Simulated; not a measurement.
# B3As: a trial structure relaxed, part 2 of 2

Aim: relax a trial structure of B3As and see where it ends.

DFT PBE, scalar-relativistic, plane waves, PAW. Earlier steps stand in the parts before.

### Step 4. Final relaxation

The end of the coarse run is made exact in the group found at a tolerance of 0.06 Å and reduced to its primitive cell.

The input, input.yaml:

```yaml
crystal:
  lattice:
    - [0.0, 2.6827442485, 2.6827442485]
    - [2.6827442485, 0.0, 2.6827442485]
    - [2.6827442485, 2.6827442485, 0.0]
  atoms:
    - { symbol: B, position: [0.25, 0.25, 0.25] }
    - { symbol: B, position: [0.75, 0.75, 0.75] }
    - { symbol: B, position: [0.5, 0.5, 0.5] }
    - { symbol: As, position: [0.0, 0.0, 0.0] }
basis:
  ecutwfc: 420
kpoints:
  mp_grid: { grid: [14, 14, 14] }
hamiltonian:
  xc: pbe
scf:
  occupations: { method: gaussian, width: 0.1 }
output:
  forces: true
  stress: true
  eigenvalues: true
relax:
  adjacent_minimum: "off"
  f_tol: 0.01
  max_steps: 80
  cell: { stress_tol: 0.05 }
```

Command:

```
$ dft run input.yaml --threads 1 --pin off --max-ram 2560MiB --backend cpu --events-out ev --progress --plain --runs-dir out
```

The log of the run:

```text
Warning: RAYON_NUM_THREADS=1 ignored (pool sized by the plan → 1); use --threads N
Engine: dft, x86_64-unknown-linux-gnu
Pseudopotentials: kind: paw
Pseudopotential: B, paw, valence charge 3, recommended cutoff 420 eV (normal), B.paw
Pseudopotential: As, paw, valence charge 15, recommended cutoff 420 eV (normal), As.paw
Functional definition: PBE
  parameter kappa = 0.804
  parameter beta = 0.06672455060314922
  exchange = pbe_x(kappa = kappa, mu = beta*pi^2/3)
  correlation = pbe_c(beta = beta)
Crystal: 4 atoms, lattice volume = 38.616 Å³
Basis set: ecut = 420 eV, 749 PW (Γ), exchange–correlation on 54×54×54 points (8 copies of the dense FFT grid, shifted against one another)
Bands: 16, of which v1, the nominal top of the filled ones, is band 12 counted from 1 (11 counted from 0)
Symmetry: 48 space group operations
Space group: Fm-3m (ITA 225), of the structure as read, at distance tolerance 3.4e-5 Å
k-points: 104 of 2744
Non-local potential: B, projectors of the file, l = 0: 2, l = 1: 2, l = 2: 1
Non-local potential: As, projectors of the file, l = 0: 2, l = 1: 2, l = 2: 3, l = 3: 1
PAW form: soft (Blöchl's): semilocal exchange-correlation on the pseudo side does not see the compensation charge
PAW one-centre angular grid: B, 110 points (default); XC on 64 Gauss nodes
PAW one-centre angular grid: As, 590 points (default); XC on 64 Gauss nodes
Initial density: superposition of atomic densities (neutral atoms: chi_scale 0, normalization atom), corrected by the library's trained network
Initial wavefunctions: pseudopotential atomic-orbital guess
Functional: x = pbe(κ = 0.804, μ = 0.2195149727645171), c = pbe(β = 0.06672455060314922)
SCF iter   1: F=—  HF=-5316.057377 eV  |F-HF|=—  |Δ(HF+E_count)|=         —  Δρ=2.39e-3  dr2=1.96e-3  ethr=1.77e-3  ⟨swp⟩=5.9  Hψ=17940  notcnv=0  defer=5
automatic band count: the SCF goes on with 20 bands, as 16 were too few: the levels above may hold too much charge
preconditioner: auto → Kerker (q_TF=auto, 2.520 Å⁻¹)  [metal: Δε(μ)=0.016 eV  Ē_g=11.267 eV  σ=0.100 eV  W_gap=0.09  n_scr=14 (ndim 8)  ℏωp=22.4 eV  f_vac=0.000  D(μ)=1.72/eV (n_scr^D=14)]
SCF iter   2: F=—  HF=-5316.056994 eV  |F-HF|=—  |Δ(HF+E_count)|=   3.84e-4  Δρ=1.32e-3  dr2=4.57e-4  ethr=8.18e-6  ⟨swp⟩=2.0  Hψ=3527  notcnv=0  defer=9
SCF iter   3: F=—  HF=-5316.056943 eV  |F-HF|=—  |Δ(HF+E_count)|=   5.06e-5  Δρ=3.19e-4  dr2=4.33e-5  ethr=1.91e-6  ⟨swp⟩=2.5  Hψ=2808  notcnv=0  defer=9
SCF iter   4: F=—  HF=-5316.056916 eV  |F-HF|=—  |Δ(HF+E_count)|=   2.69e-5  Δρ=1.15e-4  dr2=3.51e-6  ethr=1.81e-7  ⟨swp⟩=2.0  Hψ=3053  notcnv=0  defer=9
SCF iter   5: F=—  HF=-5316.056915 eV  |F-HF|=—  |Δ(HF+E_count)|=   9.08e-7  Δρ=1.98e-5  dr2=1.13e-7  ethr=1.46e-8  ⟨swp⟩=2.0  Hψ=3096  notcnv=0  defer=9
SCF iter   6: F=-5316.056915 eV  HF=-5316.056915 eV  |F-HF|=1.83e-8  |Δ(HF+E_count)|=   4.43e-7  Δρ=4.24e-6  dr2=4.73e-9  ethr=4.17e-10  ⟨swp⟩=6.8  Hψ=9166  notcnv=0
SCF 1 converged in 6 iterations: F = -5316.056915 eV  dr2 = 4.73e-9
relax step   1: F+E_penalty+E_count = -5316.05691488 eV  Δ(F+E_penalty+E_count) = +0.000e0 eV  max|allowed force component| = 7.517e-18 eV/Å  Δτ_max = 0.0000 Å  P = +1.828 GPa  Ω = 38.616 Å³  (6 SCF iters, dr2 threshold 1.00e-7 eV, accepted)
Crystal: 4 atoms, lattice volume = 39.014 Å³
Bands: 20, of which v1, the nominal top of the filled ones, is band 12 counted from 1 (11 counted from 0)
Initial density: handed on by an earlier stage of this run
Initial wavefunctions: those handed on with the density
iter 1 solved again at ethr=8.48e-7 eV; its pass at ethr=3.10e-3 eV (dr2=2.03e-4 eV) is discarded
SCF iter   1: F=—  HF=-5316.059392 eV  |F-HF|=—  |Δ(HF+E_count)|=         —  Δρ=6.33e-4  dr2=2.13e-4  ethr=8.48e-7  ⟨swp⟩=2.1  Hψ=11424  notcnv=0
preconditioner: auto → Kerker (q_TF=auto, 2.516 Å⁻¹)  [metal: Δε(μ)=0.026 eV  Ē_g=11.176 eV  σ=0.100 eV  W_gap=0.15  n_scr=14 (ndim 8)  ℏωp=22.2 eV  f_vac=0.000  D(μ)=1.74/eV (n_scr^D=14)]
SCF iter   2: F=—  HF=-5316.059334 eV  |F-HF|=—  |Δ(HF+E_count)|=   5.78e-5  Δρ=3.07e-4  dr2=5.21e-5  ethr=8.48e-7  ⟨swp⟩=1.2  Hψ=2154  notcnv=0
SCF iter   3: F=—  HF=-5316.059317 eV  |F-HF|=—  |Δ(HF+E_count)|=   1.68e-5  Δρ=3.73e-5  dr2=5.31e-7  ethr=2.17e-7  ⟨swp⟩=2.2  Hψ=2813  notcnv=0
SCF iter   4: F=-5316.059317 eV  HF=-5316.059317 eV  |F-HF|=4.28e-8  |Δ(HF+E_count)|=   2.16e-7  Δρ=1.30e-5  dr2=2.56e-8  ethr=1.67e-9  ⟨swp⟩=5.0  Hψ=8768  notcnv=0
SCF 2 converged in 4 iterations: F = -5316.059317 eV  dr2 = 2.56e-8
relax step   2: F+E_penalty+E_count = -5316.05931710 eV  Δ(F+E_penalty+E_count) = -2.402e-3 eV  max|allowed force component| = 4.163e-17 eV/Å  Δτ_max = 0.0000 Å  P = +0.453 GPa  Ω = 39.014 Å³  energy of the carried Pulay correction = -4.132e-4 eV  (4 SCF iters, dr2 threshold 4.00e-7 eV, accepted)
Crystal: 4 atoms, lattice volume = 39.146 Å³
iter 1 solved again at ethr=9.43e-8 eV; its pass at ethr=3.10e-3 eV (dr2=2.26e-5 eV) is discarded
SCF iter   1: F=—  HF=-5316.059380 eV  |F-HF|=—  |Δ(HF+E_count)|=         —  Δρ=2.08e-4  dr2=2.37e-5  ethr=9.43e-8  ⟨swp⟩=2.3  Hψ=10781  notcnv=0
preconditioner: auto → Kerker (q_TF=auto, 2.515 Å⁻¹)  [metal: Δε(μ)=0.029 eV  Ē_g=11.146 eV  σ=0.100 eV  W_gap=0.16  n_scr=14 (ndim 8)  ℏωp=22.2 eV  f_vac=0.000  D(μ)=1.74/eV (n_scr^D=14)]
SCF iter   2: F=—  HF=-5316.059373 eV  |F-HF|=—  |Δ(HF+E_count)|=   7.37e-6  Δρ=1.03e-4  dr2=5.99e-6  ethr=9.43e-8  ⟨swp⟩=1.1  Hψ=2143  notcnv=0
SCF iter   3: F=-5316.059371 eV  HF=-5316.059371 eV  |F-HF|=3.41e-8  |Δ(HF+E_count)|=   1.85e-6  Δρ=1.24e-5  dr2=4.64e-8  ethr=1.67e-9  ⟨swp⟩=3.1  Hψ=7549  notcnv=0
SCF 3 converged in 3 iterations: F = -5316.059371 eV  dr2 = 4.64e-8
relax step   3: F+E_penalty+E_count = -5316.05937121 eV  Δ(F+E_penalty+E_count) = -5.411e-5 eV  max|allowed force component| = 2.197e-17 eV/Å  Δτ_max = 0.0000 Å  P = +0.009 GPa  Ω = 39.146 Å³  energy of the carried Pulay correction = -5.504e-4 eV  (3 SCF iters, dr2 threshold 4.00e-7 eV, accepted)
Initial wavefunctions: pseudopotential atomic-orbital guess (no wavefunctions were taken with the density)
iter 1 solved again at ethr=1.01e-8 eV; its pass at ethr=3.10e-3 eV (dr2=2.41e-6 eV) is discarded
SCF iter   1: F=—  HF=-5316.059965 eV  |F-HF|=—  |Δ(HF+E_count)|=         —  Δρ=3.17e-5  dr2=7.79e-8  ethr=1.01e-8  ⟨swp⟩=2.9  Hψ=14628  notcnv=0
SCF iter   2: F=—  HF=-5316.059963 eV  |F-HF|=—  |Δ(HF+E_count)|=   1.13e-6  Δρ=1.79e-5  dr2=3.26e-8  ethr=3.25e-10  ⟨swp⟩=2.0  Hψ=3334  notcnv=0
SCF iter   3: F=—  HF=-5316.059963 eV  |F-HF|=—  |Δ(HF+E_count)|=   7.76e-8  Δρ=1.40e-6  dr2=3.34e-10  ethr=1.36e-10  ⟨swp⟩=2.0  Hψ=2750  notcnv=0
SCF iter   4: F=—  HF=-5316.059963 eV  |F-HF|=—  |Δ(HF+E_count)|=   1.04e-9  Δρ=8.07e-7  dr2=8.50e-11  ethr=1.00e-12  ⟨swp⟩=4.1  Hψ=6375  notcnv=0
SCF iter   5: F=-5316.059963 eV  HF=-5316.059963 eV  |F-HF|=0.00e0  |Δ(HF+E_count)|=  1.96e-10  Δρ=1.22e-7  dr2=1.86e-12  ethr=1.00e-12  ⟨swp⟩=4.0  Hψ=5702  notcnv=0
SCF 4 converged in 5 iterations: F = -5316.059963 eV  dr2 = 1.86e-12
relax step   4: F+E_penalty+E_count = -5316.05996346 eV  Δ(F+E_penalty+E_count) = -5.923e-4 eV  max|allowed force component| = 2.082e-17 eV/Å  Δτ_max = 0.0000 Å  P = +0.021 GPa  Ω = 39.146 Å³  stress off target by 2.09e-2 GPa  SCF on the basis re-selected at this cell (its energy is not comparable with the rows above)  (5 SCF iters)
basis re-selected at this cell: Δ(F+E_penalty+E_count) = -5.923e-4 eV, ΔP = +0.012 GPa vs the last step (what re-selecting the basis moved, of the pressure what is left beyond the Pulay correction that the steps carried, after the strain that the cell walked since its last selection, with what the two solves' SCF thresholds leave and, on support functions, any second-order correction that the steps lacked; it is no measure of the basis error at this ecutwfc). This SCF's stress stands 2.09e-2 GPa from its target on what of the cell is left free (relax.cell.stress_tol is 5.00e-2 GPa) and its largest allowed force component is 2.08e-17 eV/Å (relax.f_tol is 1.00e-2 eV/Å): within both
SCF converged after 5 iterations
Free energy (F): -5316.059963 eV
Harris-Foulkes:  -5316.059963 eV  (|F-HF|=0.00e0)
Internal energy: -5316.051259 eV  (E = F + TS)
E sigma→0 (E₀):  -5316.055611 eV
Entropy (-TS):   -0.008704 eV (-2.176 meV/atom)
Fermi energy:    12.280205 eV
--- Per-component energies (eV) ---
  E_band       = -157.355846
  E_kinetic    = 228.039610
  E_local      = -1690.391026  (includes V_loc(G=0)·N_el)
  E_nonlocal   = -628.787460
  E_hartree    = 949.242659
  E_xc         = -171.603571
  E_vxc        = -188.676053  (∫ρ·V_xc dr)
  E_paw        = -2070.606706  (= ΣΔE_a)
  E_vpaw       = 223.973777  (= ΣTr[D̂ρ^β])
  E_aug_tail   = 0.000005  (compensation charges beyond the density's cutoff)
  E_ewald      = -1931.944770
  E_smearing   = -0.008704  (= −TS)
  E_closure    = 0.000000  (closes the sum)
  Σ components = -5316.059963   (vs F -5316.059963, Δ=0.00e0)
--- Forces (eV/Å), atoms counted from 1 ---
  atom   1  B     -0.00000000    -0.00000000     0.00000000
  atom   2  B     -0.00000000     0.00000000    -0.00000000
  atom   3  B      0.00000000    -0.00000000    -0.00000000
  atom   4  As     0.00000000    -0.00000000     0.00000000
  max |Σ_I F_I| component: 1.16e-17 eV/Å
--- Stress (GPa, compression-positive) ---
        0.020860      -0.000000      -0.000000
       -0.000000       0.020860      -0.000000
       -0.000000      -0.000000       0.020860
  P = ⅓ Tr σ = 0.0209 GPa (0.209 kbar)
--- Band table (eV; the first three rows and the last of 104) ---
  k-point 0: bands = ["-24.1870", "-24.1870", "-24.1870", "-24.1772", "-24.1772", "-4.0623", "9.1516", "9.8060", "9.8060", "9.8060", "10.2504", "10.2504", "10.2504", "11.0215", "12.2034", "12.2034", "12.2034", "15.9322", "19.6992", "19.6992"]
  k-point 1: bands = ["-24.1869", "-24.1869", "-24.1869", "-24.1772", "-24.1772", "-3.9942", "7.9795", "9.3736", "9.3736", "9.4542", "10.7907", "10.7907", "10.9153", "11.8839", "12.0440", "12.0440", "12.2391", "16.1824", "20.0277", "20.0277"]
  k-point 2: bands = ["-24.1868", "-24.1866", "-24.1866", "-24.1772", "-24.1772", "-3.7910", "6.3335", "8.9031", "8.9031", "9.1669", "11.2657", "11.2657", "11.4756", "11.6740", "11.9701", "11.9701", "14.0270", "16.8270", "20.9136", "20.9136"]
  k-point 103: bands = ["-24.1862", "-24.1849", "-24.1825", "-24.1782", "-24.1764", "-0.2583", "2.3461", "2.9629", "3.0638", "10.0943", "10.6021", "11.9855", "12.2549", "16.6086", "17.0204", "17.4505", "17.8282", "19.9533", "20.8029", "20.9960"]
--- Relaxed structure (3 steps of the walk, 3 accepted, 1 SCFs on fresh bases) ---
  F+E_penalty+E_count = -5316.05996346 eV   max|allowed force component| = 2.082e-17 eV/Å   (the final SCF, on the basis selected at the relaxed cell)
  cell:  # Å, volume = 39.1464 Å³
    - [-9.410515223254042e-34, 2.6949695066287074, 2.6949695066287074]
    - [2.6949695066287074, -2.4043786780226074e-34, 2.6949695066287074]
    - [2.6949695066287074, 2.6949695066287074, 1.031812836661357e-33]
  atoms:
    - { symbol: B, position: [0.25, 0.25, 0.25] }
    - { symbol: B, position: [0.75, 0.75, 0.75] }
    - { symbol: B, position: [0.5, 0.5, 0.5] }
    - { symbol: As, position: [-2.3106092005609962e-35, 6.771165773578242e-36, 4.342543157463941e-35] }
```

Run time: 37 s. Hardware: 1 thread of Intel Xeon at 2.50GHz (Skylake/Cascade Lake), shared host; peak memory 0.4 GiB.

The steps of the relaxation:

| step | E - E(step 1) (eV/cell) | largest force component (eV/Å) | pressure (GPa) | volume (Å³) |
| --- | --- | --- | --- | --- |
| 1 | 0.0000 | 0.0000 | 1.83 | 38.62 |
| 2 | -0.0024 | 0.0000 | 0.45 | 39.01 |
| 3 | -0.0025 | 0.0000 | 0.01 | 39.15 |
| 4 | -0.0030 | 0.0000 | 0.02 | 39.15 |

Step 1 is the start. Step 4 repeats the geometry before it on a plane-wave basis chosen anew for that cell, so its energy need not be comparable with the rows above.

Lengths and angles in the start's conventional setting:

|  | before | after | change |
| --- | --- | --- | --- |
| a (Å) | 5.365 | 5.390 | +0.5 % |
| b (Å) | 5.365 | 5.390 | +0.5 % |
| c (Å) | 5.365 | 5.390 | +0.5 % |
| volume (Å³/atom) | 9.65 | 9.79 | +1.4 % |
| shortest distance (Å) | 2.323 | 2.334 | +0.5 % |
| space group (0.01 Å) | Fm-3m | Fm-3m | same |

Forces and stress were held to the start's 48 operations: a distortion of lower symmetry was not tested.

### Step 5. A run with other settings

The input, input.yaml:

```yaml
crystal:
  lattice:
    - [0.0, 1.42611588, 1.42611588]
    - [1.42611588, 0.0, 1.42611588]
    - [1.42611588, 1.42611588, 0.0]
  atoms:
    - { symbol: B, position: [0.25, 0.25, 0.25] }
    - { symbol: B, position: [0.75, 0.75, 0.75] }
    - { symbol: B, position: [0.5, 0.5, 0.5] }
    - { symbol: As, position: [0.0, 0.0, 0.0] }
basis:
  ecutwfc: 420
kpoints:
  mp_grid: { grid: [14, 14, 14] }
hamiltonian:
  xc: pbe
scf:
  occupations: { method: gaussian, width: 0.1 }
  max_iter: 100
output:
  forces: true
  eigenvalues: true
  stress: true
```

Command:

```
$ dft run input.yaml --threads 1 --pin off --max-ram 2560MiB --backend cpu --events-out ev --progress --plain --runs-dir out
```

The log of the run, shortened:

```text
Warning: RAYON_NUM_THREADS=1 ignored (pool sized by the plan → 1); use --threads N
[...]
[... 4 set-up lines as earlier in the session ...]
[...]
Crystal: 4 atoms, lattice volume = 5.801 Å³
Basis set: ecut = 420 eV, 113 PW (Γ), exchange–correlation on 30×30×30 points (8 copies of the dense FFT grid, shifted against one another)
Bands: 16, of which v1, the nominal top of the filled ones, is band 12 counted from 1 (11 counted from 0)
[... 1 set-up line as earlier in the session ...]
Space group: Fm-3m (ITA 225), of the structure as read, at distance tolerance 1.8e-5 Å
k-points: 104 of 2744
[...]
SCF iter   1: F=—  HF=-5196.485809 eV  |F-HF|=—  |Δ(HF+E_count)|=         —  Δρ=2.75e0  dr2=2.52e2  ethr=1.77e-3  ⟨swp⟩=18.8  Hψ=21007  notcnv=0
[...]
SCF iter   9: F=-5100.416747 eV  HF=-5100.416747 eV  |F-HF|=2.21e-9  |Δ(HF+E_count)|=   1.67e-7  Δρ=1.22e-5  dr2=3.25e-9  ethr=4.17e-10  ⟨swp⟩=31.5  Hψ=24890  notcnv=0
[...]
SCF converged after 9 iterations
Free energy (F): -5100.416747 eV
[...]
E sigma→0 (E₀):  -5100.415512 eV
Entropy (-TS):   -0.002469 eV (-0.617 meV/atom)
Fermi energy:    85.183503 eV
[...]
--- Forces (eV/Å), atoms counted from 1 ---
  atom   1  B     -0.00000000    -0.00000000     0.00000000
  atom   2  B     -0.00000000    -0.00000000    -0.00000000
  atom   3  B      0.00000000    -0.00000000    -0.00000000
  atom   4  As    -0.00000000     0.00000000    -0.00000000
[...]
--- Stress (GPa, compression-positive) ---
    10116.374456       0.000000      -0.000000
        0.000000   10116.374456       0.000000
       -0.000000       0.000000   10116.374456
  P = ⅓ Tr σ = 10116.3745 GPa (101163.745 kbar)
--- Band table (eV; the first three rows and the last of 104) ---
  k-point 0: bands = ["28.8659", "28.8659", "28.8659", "31.7337", "31.7337", "34.1362", "66.0718", "66.0718", "66.0718", "69.9645", "69.9645", "69.9645", "84.2512", "84.2512", "84.2512", "95.1917"]
[...]
```

It took 7.9 s on 1 thread of Intel Xeon at 2.50GHz (Skylake/Cascade Lake), shared host; peak memory 0.3 GiB.

### Step 6. Can this result be trusted?

The program finished normally. It gives a pressure of 10116 GPa, far from the sound run.

The structure is shrunk by the factor 0.529 between bohr and ångström. The shortest distance in the input is 1.24 Å, between atoms 1 (B) and 3 (B).

The cure: give the lengths in the unit that the input reads.

```
    run     ending   energy change  pressure (GPa)  gap (eV)  force (eV/Å)  cycles   time
 step 4  converged               0             0.0      0.00          0.00       -   37 s
altered  converged  +53.91 eV/atom         10116.4      0.00          0.00       9  7.9 s
```

Changing the structure moves the energy by +53.91 eV/atom, and the pressure goes from 0.0 to 10116.4 GPa.

### Step 7. Results

This closing draws on all 2 parts. Changes of volume or cell count from the first structure of part 1.

```
                              quantity                                                                      value
symmetry at the end (tolerance 0.05 Å)                                                space group Fm-3m (No. 225)
                     conventional cell  a = 5.390 Å, b = 5.390 Å, c = 5.390 Å, α = 90.00°, β = 90.00°, γ = 90.00°
                                volume                                                               9.79 Å³/atom
              energy over the elements                                                              +1.96 eV/atom
                       gap on the mesh                                                               none (metal)
```

The space group Fm-3m (No. 225) is kept, and the volume per atom shrinks by 28.5 % from the first guess. With a positive formation energy it can't be a ground state. No finished test with a distortion of lower symmetry is shown, so the end may be a saddle point.
